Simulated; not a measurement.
**HfCo (CsCl type): the equilibrium volume**

Aim: the volume at which the pressure of HfCo (CsCl type) vanishes.

Program: an electronic-structure code. Level of theory: DFT PBE, scalar-relativistic, plane waves, PAW. These are calculated values, not measurements.

## 1. Starting point

The structure is cubic, space group Pm-3m (No. 221). The conventional cell has a = 3.175 Å, b = 3.175 Å, c = 3.175 Å, α = 90.00°, β = 90.00°, γ = 90.00°. Hf (site symmetry m-3m) has 8 Co at 2.75 Å in its first shell of neighbours. Around Co (site symmetry m-3m) lie 8 Hf at 2.75 Å.

Coordinates:

```
CELL_PARAMETERS angstrom
3.17451 0.00000 0.00000
0.00000 3.17451 0.00000
0.00000 0.00000 3.17451
ATOMIC_POSITIONS crystal
Hf 0.00000 0.00000 0.00000
Co 0.50000 0.50000 0.50000
```

Starting moments: Co 1.50 μB.

## 2. The first run

input.yaml reads:

```yaml
crystal:
  lattice:
    - [3.1745092014, 0.0, 0.0]
    - [0.0, 3.1745092014, 0.0]
    - [0.0, 0.0, 3.1745092014]
  atoms:
    - { symbol: Hf, position: [0.0, 0.0, 0.0] }
    - { symbol: Co, position: [0.5, 0.5, 0.5], spin: 1.5 }
basis:
  ecutwfc: 420
  ecutrho_ratio: 4
kpoints:
  mp_grid: { grid: [10, 10, 10] }
hamiltonian:
  xc: pbe
scf:
  occupations: { method: gaussian, width: 0.05 }
output:
  forces: true
  stress: true
  eigenvalues: true
  populations: true
magnetization:
  spin_polarized: true
```

Command:

```sh
$ dft run input.yaml --threads 2 --pin off --max-ram 2662MiB --backend cpu --events-out ev --progress --plain --runs-dir out
```

Output (excerpt; [...] marks lines left out):

```text
Warning: RAYON_NUM_THREADS=2 ignored (pool sized by the plan → 2); use --threads N
[...]
Pseudopotentials: kind: paw
Pseudopotential: Hf, paw, valence charge 26, recommended cutoff 420 eV (normal), Hf.paw
Pseudopotential: Co, paw, valence charge 17, recommended cutoff 420 eV (normal), Co.paw
Functional definition: PBE
[...]
Crystal: 2 atoms, lattice volume = 31.991 Å³
Basis set: ecut = 420 eV, 619 PW (Γ), exchange–correlation on 48×48×48 points (8 copies of the dense FFT grid, shifted against one another)
Bands: 27, of which v1, the nominal top of the filled ones, is band 22 counted from 1 (21 counted from 0)
Symmetry: 48 space group operations
Space group: Pm-3m (ITA 221), of the structure as read, at distance tolerance 3.2e-5 Å
Magnetic group: BNS 221.92 (UNI 1594), of the structure as read, at distance tolerance 3.2e-5 Å
k-points: 56 of 1000
[...]
Starting moments: Σ|m| = 1.5 μB on 1 of 2 sites
[...]
SCF iter   1: F=—  HF=-20847.603633 eV  |F-HF|=—  |Δ(HF+E_count)|=         —  Δρ=4.55e-2 (↑4.55e-2 ↓3.53e-2)  dr2=9.07e-1  dr2_m=1.92e-1  M=0.976 μB ∫|m|=1.277 μB  β_m=0.30  ethr=2.11e-3  ⟨swp⟩=1.0  Hψ=14511  notcnv=0
[...]
spin=Collinear: Kerker preconditioning applied to the charge; magnetization (m = ρ↑ − ρ↓) channel mixes plain (no charge-response kernel on spin).
[...]
SCF iter  15: F=-20848.277016 eV  HF=-20848.277016 eV  |F-HF|=1.09e-11  |Δ(HF+E_count)|=   1.09e-9  Δρ=2.76e-7 (↑2.35e-7 ↓2.76e-7)  dr2=4.07e-11  dr2_m=1.08e-12  M=0.826 μB ∫|m|=1.156 μB  ethr=1.26e-12  ⟨swp⟩=5.8  Hψ=11320  notcnv=0
[...]
SCF converged after 15 iterations
Magnetization: 0.8259 μB (21.9130 up, 21.0870 down)
Absolute magnetization: 1.1562 μB (∫|ρ↑−ρ↓|, with the PAW one-centre terms)
Spin contamination: 0.0695 ħ² per cell (⟨S²⟩ above its minimum at these occupations)
Per-site moments (μB) at R_I (Å): [(-0.06654284599650695, 1.1340473153459385), (0.988121456838577, 1.1340473153459385)]
Free energy (F): -20848.277016 eV
[...]
E sigma→0 (E₀):  -20848.275955 eV
Entropy (-TS):   -0.002121 eV (-1.060 meV/atom)
Fermi energy:    20.457429 eV
[...]
--- Forces (eV/Å), atoms counted from 1 ---
  atom   1  Hf    -0.00000000     0.00000000     0.00000000
  atom   2  Co     0.00000000     0.00000000     0.00000000
[...]
--- Stress (GPa, compression-positive) ---
       -1.335911       0.000000       0.000000
        0.000000      -1.335911       0.000000
        0.000000       0.000000      -1.335911
  P = ⅓ Tr σ = -1.3359 GPa (-13.359 kbar)
--- Band table (eV; the first three rows and the last of 112) ---
  k-point 0 ↑: bands = ["-75.1811", "-41.5361", "-38.4543", "-38.4543", "-38.4543", "-10.0225", "-10.0225", "-10.0225", "8.5179", "8.5179", "8.5179", "8.5315", "8.5315", "8.5315", "8.5427", "12.2507", "16.3337", "16.3337", "18.5808", "18.5808", "18.5808", "21.1070", "21.1070", "25.5584", [...]
--- Löwdin populations: 2 sites ---
  site symbol       q [e]    m [muB]
     0     Hf     26.0133    -0.1143
     1     Co     16.7020     0.9713
  spilling = 0.006619 (of n_electrons = 43.000000)
```

Wall time 4.7 s (2 threads of Arm Neoverse V2, shared host); peak memory 0.38 GiB.

Read off: volume 15.996 Å³/atom, pressure -1.34 GPa, metallic, spin moments in the atoms' spheres Hf -0.07; Co 0.99 μB.

## 3. Next volume: 15.853 Å³/atom

input.yaml reads:

```yaml
crystal:
  lattice:
    - [3.1650569459, 0.0, 0.0]
    - [0.0, 3.1650569459, 0.0]
    - [0.0, 0.0, 3.1650569459]
  atoms:
    - { symbol: Hf, position: [0.0, 0.0, 0.0] }
    - { symbol: Co, position: [0.5, 0.5, 0.5], spin: 1.09 }
basis:
  ecutwfc: 420
  ecutrho_ratio: 4
kpoints:
  mp_grid: { grid: [10, 10, 10] }
hamiltonian:
  xc: pbe
scf:
  occupations: { method: gaussian, width: 0.05 }
output:
  forces: true
  stress: true
  eigenvalues: true
  populations: true
magnetization:
  spin_polarized: true
```

Command:

```sh
$ dft run input.yaml --threads 2 --pin off --max-ram 2662MiB --backend cpu --events-out ev --progress --plain --runs-dir out
```

Output (excerpt; [...] marks lines left out):

```text
Warning: RAYON_NUM_THREADS=2 ignored (pool sized by the plan → 2); use --threads N
[...]
Pseudopotentials: kind: paw
Pseudopotential: Hf, paw, valence charge 26, recommended cutoff 420 eV (normal), Hf.paw
Pseudopotential: Co, paw, valence charge 17, recommended cutoff 420 eV (normal), Co.paw
Functional definition: PBE
[...]
Crystal: 2 atoms, lattice volume = 31.706 Å³
Basis set: ecut = 420 eV, 619 PW (Γ), exchange–correlation on 48×48×48 points (8 copies of the dense FFT grid, shifted against one another)
Bands: 27, of which v1, the nominal top of the filled ones, is band 22 counted from 1 (21 counted from 0)
Symmetry: 48 space group operations
Space group: Pm-3m (ITA 221), of the structure as read, at distance tolerance 3.2e-5 Å
Magnetic group: BNS 221.92 (UNI 1594), of the structure as read, at distance tolerance 3.2e-5 Å
k-points: 56 of 1000
[...]
Starting moments: Σ|m| = 1.09 μB on 1 of 2 sites
[...]
Absolute magnetization: 1.1137 μB (∫|ρ↑−ρ↓|, with the PAW one-centre terms)
Spin contamination: 0.0636 ħ² per cell (⟨S²⟩ above its minimum at these occupations)
Per-site moments (μB) at R_I (Å): [(-0.06221569535493577, 1.1306706343241881), (0.9565576559746404, 1.1306706343241881)]
Free energy (F): -20848.278281 eV
[...]
E sigma→0 (E₀):  -20848.277214 eV
Entropy (-TS):   -0.002134 eV (-1.067 meV/atom)
Fermi energy:    20.659815 eV
[...]
--- Forces (eV/Å), atoms counted from 1 ---
  atom   1  Hf    -0.00000000     0.00000000     0.00000000
  atom   2  Co     0.00000000    -0.00000000    -0.00000000
[...]
--- Stress (GPa, compression-positive) ---
       -0.061438      -0.000000       0.000000
       -0.000000      -0.061438       0.000000
        0.000000       0.000000      -0.061438
  P = ⅓ Tr σ = -0.0614 GPa (-0.614 kbar)
--- Band table (eV; the first three rows and the last of 112) ---
[... band rows left out ...]
[...]
--- Löwdin populations: 2 sites ---
  site symbol       q [e]    m [muB]
     0     Hf     26.0152    -0.1059
     1     Co     16.7040     0.9396
  spilling = 0.006530 (of n_electrons = 43.000000)
```

Run time: 5.2 s. Hardware: 2 threads of Arm Neoverse V2, shared host; peak memory 0.39 GiB.

This gives: volume 15.853 Å³/atom, pressure -0.06 GPa, no gap, spin moments in the atoms' spheres Hf -0.06; Co 0.96 μB.

## 4. The cell, before and after

How the cell compares, before and after:

| cell as typed | before | after | change |
| --- | --- | --- | --- |
| a (Å) | 3.175 | 3.165 | -0.3 % |
| b (Å) | 3.175 | 3.165 | -0.3 % |
| c (Å) | 3.175 | 3.165 | -0.3 % |
| volume (Å³/atom) | 15.996 | 15.853 | -0.9 % |
| shortest distance (Å) | 2.749 | 2.741 | -0.3 % |
| space group | Pm-3m | Pm-3m | same |

## 5. Outcome

```
               quantity                                                                      value
                 volume                                                             15.853 Å³/atom
               pressure                                                                  -0.06 GPa
      conventional cell  a = 3.165 Å, b = 3.165 Å, c = 3.165 Å, α = 90.00°, β = 90.00°, γ = 90.00°
        gap on the mesh                                                               none (metal)
spin moments in spheres                                                       Hf -0.06; Co 0.96 μB
```

From the first run shown, the volume went from 16.00 to 15.85 Å³/atom (-0.9 %) in 2 runs, where the pressure is zero within 0.06 GPa. Spin–orbit coupling is left out, though the cell holds Hf; in elements this heavy it can shift levels and gaps by tenths of an eV.
